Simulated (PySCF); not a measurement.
# RuN6H18 (+3): ligand-field states

What do calculations give for the ligand-field states of RuN6H18 (+3)?

Computed with PySCF 2.14.0 and routines of our own; the level stands in each step. Atoms count from 0.

## (1) The system as given

25 atoms, charge 3, states of the metal's open shell are computed; geometry from: model geometry, bond lengths from ionic radii.

## (2) Ligand-field states: state-averaged CASSCF

What the job is given:

```
{"job": {"kind": "lf", "basis": {"metal": "x2c-TZVPall", "ligand": "x2c-SVPall"}, "nevpt": true}, "charge": 3, "metal": "Ru", "open_shell": "d5"}
Ru     0.000000     0.000000     0.000000
N      0.000000     0.000000     2.110000
H      0.942357     0.000000     2.500337
H     -0.471179     0.816105     2.500337
H     -0.471179    -0.816105     2.500337
N      0.000000     0.000000    -2.110000
H     -0.942357     0.000000    -2.500337
H      0.471179     0.816105    -2.500337
H      0.471179    -0.816105    -2.500337
N      2.110000     0.000000     0.000000
H      2.500337     0.942357     0.000000
H      2.500337    -0.471179     0.816105
H      2.500337    -0.471179    -0.816105
N     -2.110000     0.000000     0.000000
H     -2.500337    -0.942357     0.000000
H     -2.500337     0.471179     0.816105
H     -2.500337     0.471179    -0.816105
N      0.000000     2.110000     0.000000
H      0.000000     2.500337     0.942357
H      0.816105     2.500337    -0.471179
H     -0.816105     2.500337    -0.471179
N     -0.000000    -2.110000     0.000000
H     -0.000000    -2.500337    -0.942357
H      0.816105    -2.500337     0.471179
H     -0.816105    -2.500337     0.471179
```

With the program's defaults for keys left out, this is: state-averaged CASSCF of the metal d shell, SC-NEVPT2 on the averaged canonical orbitals, state-interaction spin-orbit coupling.

Run with:

```console
> OMP_NUM_THREADS=1 python lf_run.py task.json out
```

One launch serves the whole session: the jobs run in the order shown.

Output:

```text
basis functions 237, electrons 101, active (5e, 5o)
stage 1: DIIS on the effective Fock matrix, level shift 0.30
cycle   1  E = -4860.9216867261  dE = -4.861e+03  max|g| = 1.876e+00
cycle   2  E = -4862.9777882156  dE = -2.056e+00  max|g| = 1.115e+00
cycle   3  E = -4861.9926945845  dE =  9.851e-01  max|g| = 9.598e-01
cycle   4  E = -4863.8546537249  dE = -1.862e+00  max|g| = 2.149e-01
cycle   5  E = -4863.9758736412  dE = -1.212e-01  max|g| = 1.018e-01
cycle   6  E = -4863.9814064346  dE = -5.533e-03  max|g| = 1.000e-01
cycle   7  E = -4863.9946666270  dE = -1.326e-02  max|g| = 5.433e-02
cycle   8  E = -4863.9995674770  dE = -4.901e-03  max|g| = 1.173e-02
cycle   9  E = -4863.9999845130  dE = -4.170e-04  max|g| = 3.525e-03
cycle  10  E = -4864.0000049689  dE = -2.046e-05  max|g| = 3.952e-03
cycle  11  E = -4864.0000234880  dE = -1.852e-05  max|g| = 2.619e-03
cycle  12  E = -4864.0000334460  dE = -9.958e-06  max|g| = 1.429e-03
cycle  13  E = -4864.0000358811  dE = -2.435e-06  max|g| = 8.058e-04
cycle  14  E = -4864.0000366894  dE = -8.082e-07  max|g| = 4.605e-04
cycle  15  E = -4864.0000369531  dE = -2.637e-07  max|g| = 2.498e-04
cycle  16  E = -4864.0000370251  dE = -7.200e-08  max|g| = 1.420e-04
cycle  17  E = -4864.0000370478  dE = -2.275e-08  max|g| = 7.912e-05
cycle  18  E = -4864.0000370544  dE = -6.530e-09  max|g| = 4.544e-05
cycle  19  E = -4864.0000370566  dE = -2.206e-09  max|g| = 2.603e-05
cycle  20  E = -4864.0000370572  dE = -6.830e-10  max|g| = 1.494e-05
cycle  21  E = -4864.0000370575  dE = -2.401e-10  max|g| = 8.906e-06
converged average energy = -4864.0000370575

 mult deg   label        CASSCF/cm-1   NEVPT2/cm-1
   2   2   2Eg                 0.0           0.0
   2   1   2Ag               266.4         300.0
   4   2   4Eg             18221.0       25519.3
   4   1   4Ag             18370.4       25687.4
   4   2   4Eg             23828.9       29818.6
   4   1   4Ag             23978.1       29987.9
   2   2   2Eg             27943.2       34157.3
   2   1   2Ag             28078.6       34311.1
   2   1   2Ag             29279.6       35797.2
   2   1   2Ag             31442.3       37385.0
   2   2   2Eg             31537.0       37491.8
   2   2   2Eg             33406.2       39189.6
   2   2   2Eg             38933.1       42533.8
   2   1   2Ag             39059.1       42660.7
   2   1   2Ag             38361.8       42961.5
   2   2   2Eg             38483.5       43084.2
   6   1   6Ag             27302.3       43183.6
   2   1   2Ag             42870.1       46325.4
   2   2   2Eg             49970.3       55094.4
   4   1   4Ag             47479.1       60358.9
   4   2   4Eg             48938.6       61353.3
   4   1   4Ag             52325.9       64831.2
   4   2   4Eg             52366.9       64865.7
   4   2   4Eg             54002.1       65615.5
   2   1   2Ag             57483.8       69034.3
   4   1   4Ag             61790.0       70536.5
   2   2   2Eg             60690.1       71956.5
   2   1   2Ag             60706.0       71969.9
   2   2   2Eg             63070.4       73292.5
   4   2   4Eg             63341.2       74226.6
   4   1   4Ag             63419.5       74293.8
   2   2   2Eg             65692.2       75918.0
   2   1   2Ag             65694.1       75923.7
   2   1   2Ag             65920.5       76187.4
   2   2   2Eg             65979.1       76235.9
   2   2   2Eg             67497.5       76873.7
   2   1   2Ag             67519.6       76886.7
   2   1   2Ag             67547.3       76961.1
   2   1   2Ag             69990.4       78467.9
   2   2   2Eg             71107.3       79294.2
   2   2   2Eg             75288.1       84502.5
   2   1   2Ag             75337.8       84544.7
   2   2   2Eg             79542.0       85521.0
   2   1   2Ag             78090.8       86245.6
   2   2   2Eg             78116.3       86270.8
   2   1   2Ag             89674.6       95742.0
   2   2   2Eg             89733.1       95772.3
   2   2   2Eg             93566.9       99238.5
   2   1   2Ag             93625.8       99289.6
   4   1   4Ag             87309.6      103452.1
   4   2   4Eg             87414.4      103581.9
   4   1   4Ag             93123.5      107977.6
   4   2   4Eg             93224.7      108112.3
   2   1   2Ag             97388.7      111270.6
   2   2   2Eg             97482.8      111404.7
   2   1   2Ag             98160.2      113221.1
   2   1   2Ag            103500.3      115483.9
   2   2   2Eg            103271.9      116144.4
   2   2   2Eg            103523.3      116220.9
   2   1   2Ag            107521.7      120062.0

spin-orbit levels / cm-1
      0.00  x2  2Eg 0.73 2Ag 0.26
   1711.12  x2  2Eg 1.00
   1922.40  x2  2Ag 0.73 2Eg 0.27
  26338.40  x2  4Eg 0.85 4Ag 0.12
  26361.56  x2  4Eg 0.68 4Ag 0.28
  26526.44  x2  4Eg 0.70 4Ag 0.28
  26801.72  x2  4Eg 0.90 4Ag 0.08
  26910.18  x2  4Ag 0.69 4Eg 0.29
  27109.85  x2  4Ag 0.50 4Eg 0.49
  30848.96  x2  4Eg 0.95 4Ag 0.03
  30944.25  x2  4Eg 0.85 4Ag 0.13
  30973.80  x2  4Eg 0.63 4Ag 0.35
  31143.79  x2  4Eg 0.93 4Ag 0.05
  31251.18  x2  4Ag 0.85 4Eg 0.13
  31318.94  x2  4Ag 0.56 4Eg 0.42
  34999.49  x2  2Eg 0.97
  35075.24  x2  2Ag 0.56 2Eg 0.41
  35893.47  x2  2Eg 0.57 2Ag 0.42
  37008.33  x2  2Ag 0.96
  38472.64  x2  2Eg 0.49 2Ag 0.47
  38834.05  x2  2Ag 0.50 2Eg 0.47
  38878.23  x2  2Eg 0.97
  40463.28  x2  2Eg 0.98
  40474.64  x2  2Eg 0.98
  43198.52  x2  2Eg 0.86 2Eg 0.13
  43282.57  x2  2Ag 0.51 2Eg 0.27 2Ag 0.14
  44266.85  x2  2Eg 0.48 2Ag 0.43 2Ag 0.04
  44353.19  x2  2Eg 0.58 2Ag 0.31 2Eg 0.08
  44463.85  x2  2Ag 0.41 2Eg 0.35 2Eg 0.11
  44482.46  x2  2Eg 0.86 2Eg 0.13
```

It took 40 s on 1 thread of Intel Xeon Platinum 8488C, shared host; peak memory 0.66 GiB.

Warnings kept with the result: strongly covalent, metal-shell active space is small for this complex.

Key values:

```csv
quantity,value
spin-orbit constant ζ,1025 cm⁻¹
```

Powder susceptibility:

```
T (K)  χT (cm³ K/mol)  μ(eff)
    2           0.427    1.85
    5           0.429    1.85
   10           0.432    1.86
   20           0.439    1.87
   30           0.445    1.89
   50           0.458    1.91
   75           0.474    1.95
  100           0.489    1.98
  150           0.521    2.04
  200           0.553    2.10
  250           0.585    2.16
  300           0.616    2.22
```

The fields below are evaluated on a grid from the run's orbitals.

The spin density lies nearest to Ru0 88 %.

## (3) Ligand-field states: state-averaged CASSCF (bond length × 0.92)

What the job is given:

```
{"job": {"kind": "lf", "basis": {"metal": "x2c-TZVPall", "ligand": "x2c-SVPall"}, "nevpt": true, "reuse": true}, "charge": 3, "metal": "Ru", "open_shell": "d5"}
Ru     0.000000     0.000000     0.000000
N      0.000000     0.000000     1.941200
H      0.942357     0.000000     2.331537
H     -0.471179     0.816105     2.331537
H     -0.471179    -0.816105     2.331537
N      0.000000     0.000000    -1.941200
H     -0.942357     0.000000    -2.331537
H      0.471179     0.816105    -2.331537
H      0.471179    -0.816105    -2.331537
N      1.941200     0.000000     0.000000
H      2.331537     0.942357     0.000000
H      2.331537    -0.471179     0.816105
H      2.331537    -0.471179    -0.816105
N     -1.941200     0.000000     0.000000
H     -2.331537    -0.942357     0.000000
H     -2.331537     0.471179     0.816105
H     -2.331537     0.471179    -0.816105
N      0.000000     1.941200     0.000000
H      0.000000     2.331537     0.942357
H      0.816105     2.331537    -0.471179
H     -0.816105     2.331537    -0.471179
N     -0.000000    -1.941200     0.000000
H     -0.000000    -2.331537    -0.942357
H      0.816105    -2.331537     0.471179
H     -0.816105    -2.331537     0.471179
```

With the program's defaults for keys left out, this is: state-averaged CASSCF of the metal d shell, SC-NEVPT2 on the averaged canonical orbitals, state-interaction spin-orbit coupling.

Output:

```text
basis functions 237, electrons 101, active (5e, 5o)
start from the orbitals of the previous structure
stage 1: DIIS on the effective Fock matrix, level shift 0.30
cycle   1  E = -4849.1177305534  dE = -4.849e+03  max|g| = 2.094e+01
cycle   2  E = -4861.4020510480  dE = -1.228e+01  max|g| = 1.287e+00
cycle   3  E = -4863.1046620422  dE = -1.703e+00  max|g| = 6.363e-01
cycle   4  E = -4863.6953526448  dE = -5.907e-01  max|g| = 1.321e-01
cycle   5  E = -4863.7364368737  dE = -4.108e-02  max|g| = 3.791e-02
cycle   6  E = -4863.7384002223  dE = -1.963e-03  max|g| = 1.140e-02
cycle   7  E = -4863.7387250864  dE = -3.249e-04  max|g| = 4.871e-03
cycle   8  E = -4863.7387937688  dE = -6.868e-05  max|g| = 2.760e-03
cycle   9  E = -4863.7388114446  dE = -1.768e-05  max|g| = 1.513e-03
cycle  10  E = -4863.7388169990  dE = -5.554e-06  max|g| = 8.265e-04
cycle  11  E = -4863.7388183293  dE = -1.330e-06  max|g| = 4.250e-04
cycle  12  E = -4863.7388186495  dE = -3.202e-07  max|g| = 2.133e-04
cycle  13  E = -4863.7388187126  dE = -6.318e-08  max|g| = 1.059e-04
cycle  14  E = -4863.7388187247  dE = -1.208e-08  max|g| = 5.177e-05
cycle  15  E = -4863.7388187270  dE = -2.230e-09  max|g| = 2.510e-05
cycle  16  E = -4863.7388187274  dE = -4.502e-10  max|g| = 1.208e-05
cycle  17  E = -4863.7388187275  dE = -9.368e-11  max|g| = 5.705e-06
converged average energy = -4863.7388187275

 mult deg   label        CASSCF/cm-1   NEVPT2/cm-1
   2   2   2Eg                 0.0           0.0
   2   1   2Ag               465.9         500.7
   4   2   4Eg             34544.3       41790.2
   4   1   4Ag             34816.4       42081.2
   4   2   4Eg             40107.5       45783.1
   4   1   4Ag             40370.8       46061.4
   2   2   2Eg             43540.9       49682.1
   2   1   2Ag             43785.7       49944.3
   2   1   2Ag             45008.3       51476.4
   2   1   2Ag             47263.8       52980.3
   2   2   2Eg             47411.5       53136.8
   2   2   2Eg             49137.4       54725.3
   2   2   2Eg             54052.2       57405.3
   2   1   2Ag             54313.9       57652.4
   2   1   2Ag             54284.0       58349.5
   2   2   2Eg             54533.2       58592.9
   2   1   2Ag             58465.8       61228.5
   2   2   2Eg             67507.7       70196.4
   6   1   6Ag             60606.8       76494.5
   4   1   4Ag             79284.7       92273.3
   4   2   4Eg             81118.8       93376.1
   4   1   4Ag             84176.1       96699.0
   4   2   4Eg             84248.3       96753.5
   4   2   4Eg             85824.2       97393.4
   2   1   2Ag             88607.3      100311.1
   4   1   4Ag             93575.1      101815.7
   2   2   2Eg             92174.7      103368.5
   2   1   2Ag             92198.9      103389.3
   2   2   2Eg             93914.3      104586.7
   4   2   4Eg             94869.9      105500.8
   4   1   4Ag             95009.5      105601.8
   2   2   2Eg             96671.1      106935.6
   2   1   2Ag             96673.7      106952.1
   2   1   2Ag             97234.7      107278.2
   2   2   2Eg             97363.0      107403.9
   2   2   2Eg             98804.0      107916.4
   2   1   2Ag             98861.8      107937.5
   2   1   2Ag             98900.8      108041.4
   2   1   2Ag            100862.8      109348.8
   2   2   2Eg            101322.7      109809.6
   2   2   2Eg            106106.7      114985.0
   2   1   2Ag            106196.4      115040.8
   2   2   2Eg            110018.5      115813.6
   2   1   2Ag            109300.7      116648.0
   2   2   2Eg            109358.7      116679.8
   2   1   2Ag            121200.6      124896.3
   2   2   2Eg            121292.5      124958.3
   2   2   2Eg            125159.3      128164.6
   2   1   2Ag            125278.7      128252.0
   4   1   4Ag            134600.1      150799.7
   4   2   4Eg            134788.4      151014.7
   4   1   4Ag            140299.9      154932.7
   4   2   4Eg            140481.1      155161.7
   2   1   2Ag            143622.4      158461.5
   2   2   2Eg            143805.9      158674.7
   2   1   2Ag            144984.9      160101.9
   2   2   2Eg            148739.4      162280.2
   2   1   2Ag            148972.4      162508.6
   2   2   2Eg            149781.9      163584.1
   2   1   2Ag            153892.6      166229.8

spin-orbit levels / cm-1
      0.00  x2  2Eg 0.78 2Ag 0.22
   1531.38  x2  2Eg 1.00
   1897.99  x2  2Ag 0.78 2Eg 0.22
  42490.41  x2  4Eg 0.90 4Ag 0.07
  42523.23  x2  4Eg 0.77 4Ag 0.20
  42664.69  x2  4Eg 0.76 4Ag 0.23
  42900.37  x2  4Eg 0.92 4Ag 0.07
  43105.95  x2  4Ag 0.78 4Eg 0.20
  43285.54  x2  4Ag 0.62 4Eg 0.37
  46610.19  x2  4Eg 0.97
  46728.35  x2  4Eg 0.88 4Ag 0.09
  46786.97  x2  4Eg 0.70 4Ag 0.27
  46964.32  x2  4Eg 0.93 4Ag 0.05
  47148.22  x2  4Ag 0.89 4Eg 0.09
  47211.94  x2  4Ag 0.65 4Eg 0.33
  50394.35  x2  2Eg 0.97
  50512.05  x2  2Eg 0.49 2Ag 0.48
  51282.36  x2  2Ag 0.50 2Eg 0.49
  52518.19  x2  2Ag 0.96
  53916.26  x2  2Ag 0.54 2Eg 0.42
  54296.76  x2  2Eg 0.54 2Ag 0.43
  54348.81  x2  2Eg 0.98
  55821.39  x2  2Eg 0.99
  55846.35  x2  2Eg 0.98
  58066.04  x2  2Eg 0.93 2Eg 0.07
  58118.04  x2  2Ag 0.48 2Eg 0.45 2Ag 0.05
  59149.26  x2  2Eg 0.51 2Ag 0.42 2Ag 0.04
  59472.56  x2  2Ag 0.81 2Ag 0.09 2Eg 0.08
  59710.51  x2  2Eg 0.93 2Eg 0.07
  59756.59  x2  2Eg 0.87 2Ag 0.08 2Eg 0.03
```

Run time: 31 s. Hardware: 1 thread of Intel Xeon Platinum 8488C, shared host; peak memory 0.65 GiB.

Warnings kept with the result: strongly covalent, metal-shell active space is small for this complex.

Key values:

```csv
quantity,value
spin-orbit constant ζ,1007 cm⁻¹
```

Powder susceptibility:

| T (K) | χT (cm³ K/mol) | μ(eff) |
| --- | --- | --- |
| 2 | 0.393 | 1.77 |
| 20 | 0.405 | 1.80 |
| 100 | 0.454 | 1.91 |
| 300 | 0.576 | 2.15 |

## (4) Ligand-field states: state-averaged CASSCF (bond length × 0.95)

What the job is given:

```
{"job": {"kind": "lf", "basis": {"metal": "x2c-TZVPall", "ligand": "x2c-SVPall"}, "nevpt": true, "reuse": true}, "charge": 3, "metal": "Ru", "open_shell": "d5"}
Ru     0.000000     0.000000     0.000000
N      0.000000     0.000000     2.004500
H      0.942357     0.000000     2.394837
H     -0.471179     0.816105     2.394837
H     -0.471179    -0.816105     2.394837
N      0.000000     0.000000    -2.004500
H     -0.942357     0.000000    -2.394837
H      0.471179     0.816105    -2.394837
H      0.471179    -0.816105    -2.394837
N      2.004500     0.000000     0.000000
H      2.394837     0.942357     0.000000
H      2.394837    -0.471179     0.816105
H      2.394837    -0.471179    -0.816105
N     -2.004500     0.000000     0.000000
H     -2.394837    -0.942357     0.000000
H     -2.394837     0.471179     0.816105
H     -2.394837     0.471179    -0.816105
N      0.000000     2.004500     0.000000
H      0.000000     2.394837     0.942357
H      0.816105     2.394837    -0.471179
H     -0.816105     2.394837    -0.471179
N     -0.000000    -2.004500     0.000000
H     -0.000000    -2.394837    -0.942357
H      0.816105    -2.394837     0.471179
H     -0.816105    -2.394837     0.471179
```

Method: state-averaged CASSCF of the metal d shell, SC-NEVPT2 on the averaged canonical orbitals, state-interaction spin-orbit coupling.

Output:

```text
basis functions 237, electrons 101, active (5e, 5o)
start from the orbitals of the previous structure
stage 1: DIIS on the effective Fock matrix, level shift 0.30
cycle   1  E = -4860.1899664762  dE = -4.860e+03  max|g| = 1.160e+01
cycle   2  E = -4863.7380187750  dE = -3.548e+00  max|g| = 4.065e-01
cycle   3  E = -4863.8515498570  dE = -1.135e-01  max|g| = 1.053e-01
cycle   4  E = -4863.8600454664  dE = -8.496e-03  max|g| = 3.827e-02
cycle   5  E = -4863.8626594287  dE = -2.614e-03  max|g| = 1.114e-02
cycle   6  E = -4863.8629434047  dE = -2.840e-04  max|g| = 7.239e-03
cycle   7  E = -4863.8629870683  dE = -4.366e-05  max|g| = 2.810e-03
cycle   8  E = -4863.8629969046  dE = -9.836e-06  max|g| = 1.492e-03
cycle   9  E = -4863.8629992002  dE = -2.296e-06  max|g| = 7.599e-04
cycle  10  E = -4863.8629997225  dE = -5.223e-07  max|g| = 3.670e-04
cycle  11  E = -4863.8629998425  dE = -1.200e-07  max|g| = 1.743e-04
cycle  12  E = -4863.8629998693  dE = -2.683e-08  max|g| = 7.955e-05
cycle  13  E = -4863.8629998749  dE = -5.507e-09  max|g| = 3.548e-05
cycle  14  E = -4863.8629998759  dE = -1.084e-09  max|g| = 1.690e-05
cycle  15  E = -4863.8629998762  dE = -2.410e-10  max|g| = 8.039e-06
converged average energy = -4863.8629998762

 mult deg   label        CASSCF/cm-1   NEVPT2/cm-1
   2   2   2Eg                 0.0           0.0
   2   1   2Ag               387.6         426.0
   4   2   4Eg             27621.6       34916.8
   4   1   4Ag             27844.2       35160.3
   4   2   4Eg             33219.9       39043.4
   4   1   4Ag             33438.1       39280.7
   2   2   2Eg             36928.5       43119.2
   2   1   2Ag             37129.1       43340.0
   2   1   2Ag             38336.1       44849.6
   2   1   2Ag             40572.8       46398.9
   2   2   2Eg             40701.9       46539.4
   2   2   2Eg             42479.0       48166.3
   2   2   2Eg             47628.8       51251.3
   2   1   2Ag             47868.4       51326.6
   2   1   2Ag             47585.6       51879.4
   2   2   2Eg             47816.4       51952.2
   2   1   2Ag             51906.1       54934.4
   6   1   6Ag             46480.0       62432.6
   2   2   2Eg             60406.0       63914.0
   4   1   4Ag             65800.3       78799.7
   4   2   4Eg             67488.1       79870.4
   4   1   4Ag             70661.1       83244.7
   4   2   4Eg             70720.6       83291.5
   4   2   4Eg             72341.8       83983.4
   2   1   2Ag             75404.0       87116.0
   4   1   4Ag             80145.8       88654.5
   2   2   2Eg             78836.5       90118.0
   2   1   2Ag             78857.7       90135.8
   2   2   2Eg             80790.3       91389.0
   4   2   4Eg             81521.3       92298.0
   4   1   4Ag             81635.9       92386.4
   2   2   2Eg             83536.5       93844.5
   2   1   2Ag             83538.1       93856.7
   2   1   2Ag             83985.5       94172.8
   2   2   2Eg             84081.9       94264.0
   2   2   2Eg             85551.6       94825.9
   2   1   2Ag             85594.5       94839.3
   2   1   2Ag             85634.5       94937.5
   2   1   2Ag             87779.6       96331.5
   2   2   2Eg             88435.4       96890.7
   2   2   2Eg             93085.9      102125.1
   2   1   2Ag             93157.9      102176.0
   2   2   2Eg             97065.9      103052.5
   2   1   2Ag             96154.7      103824.8
   2   2   2Eg             96199.1      103855.6
   2   1   2Ag            108078.3      112472.7
   2   2   2Eg            108154.4      112525.8
   2   2   2Eg            112042.1      115871.0
   2   1   2Ag            112135.6      115945.6
   4   1   4Ag            114542.9      130826.4
   4   2   4Eg            114698.5      131009.4
   4   1   4Ag            120307.9      135129.0
   4   2   4Eg            120457.5      135322.9
   2   1   2Ag            123926.0      138710.4
   2   2   2Eg            124075.7      138892.0
   2   1   2Ag            125140.7      140328.6
   2   2   2Eg            129316.7      142607.7
   2   1   2Ag            129507.3      142783.9
   2   2   2Eg            130106.3      143926.6
   2   1   2Ag            134273.8      146767.5

spin-orbit levels / cm-1
      0.00  x2  2Eg 0.76 2Ag 0.24
   1599.33  x2  2Eg 1.00
   1906.82  x2  2Ag 0.76 2Eg 0.24
  35663.46  x2  4Eg 0.88 4Ag 0.08
  35693.38  x2  4Eg 0.74 4Ag 0.23
  35842.00  x2  4Eg 0.74 4Ag 0.25
  36089.62  x2  4Eg 0.91 4Ag 0.08
  36255.75  x2  4Ag 0.75 4Eg 0.23
  36443.52  x2  4Ag 0.58 4Eg 0.41
  39942.59  x2  4Eg 0.96
  40052.36  x2  4Eg 0.87 4Ag 0.10
  40100.27  x2  4Eg 0.67 4Ag 0.30
  40277.26  x2  4Eg 0.93 4Ag 0.05
  40431.82  x2  4Ag 0.87 4Eg 0.10
  40498.88  x2  4Ag 0.61 4Eg 0.37
  43878.23  x2  2Eg 0.97
  43981.51  x2  2Ag 0.51 2Eg 0.46
  44767.38  x2  2Eg 0.52 2Ag 0.47
  45953.86  x2  2Ag 0.96
  47391.66  x2  2Ag 0.52 2Eg 0.45
  47764.93  x2  2Eg 0.52 2Ag 0.45
  47816.37  x2  2Eg 0.98
  49327.89  x2  2Eg 0.99
  49346.65  x2  2Eg 0.98
  51860.86  x2  2Ag 0.50 2Eg 0.42 2Ag 0.07
  51986.49  x2  2Eg 0.79 2Eg 0.20
  52815.00  x2  2Eg 0.42 2Ag 0.24 2Eg 0.19
  53099.73  x2  2Eg 0.79 2Eg 0.20
  53104.58  x2  2Ag 0.70 2Ag 0.24 2Eg 0.04
  53361.24  x2  2Eg 0.78 2Eg 0.11 2Ag 0.08
```

Wall time 29 s (1 thread of Intel Xeon Platinum 8488C, shared host); peak memory 0.66 GiB.

Warnings kept with the result: strongly covalent, metal-shell active space is small for this complex.

From this job:

```
             quantity      value
spin-orbit constant ζ  1015 cm⁻¹
```

Powder susceptibility:

```csv
T (K),χT (cm³ K/mol),μ(eff)
2,0.406,1.80
20,0.417,1.82
100,0.466,1.93
300,0.590,2.17
```

(Part 1 of 3 ends here.)
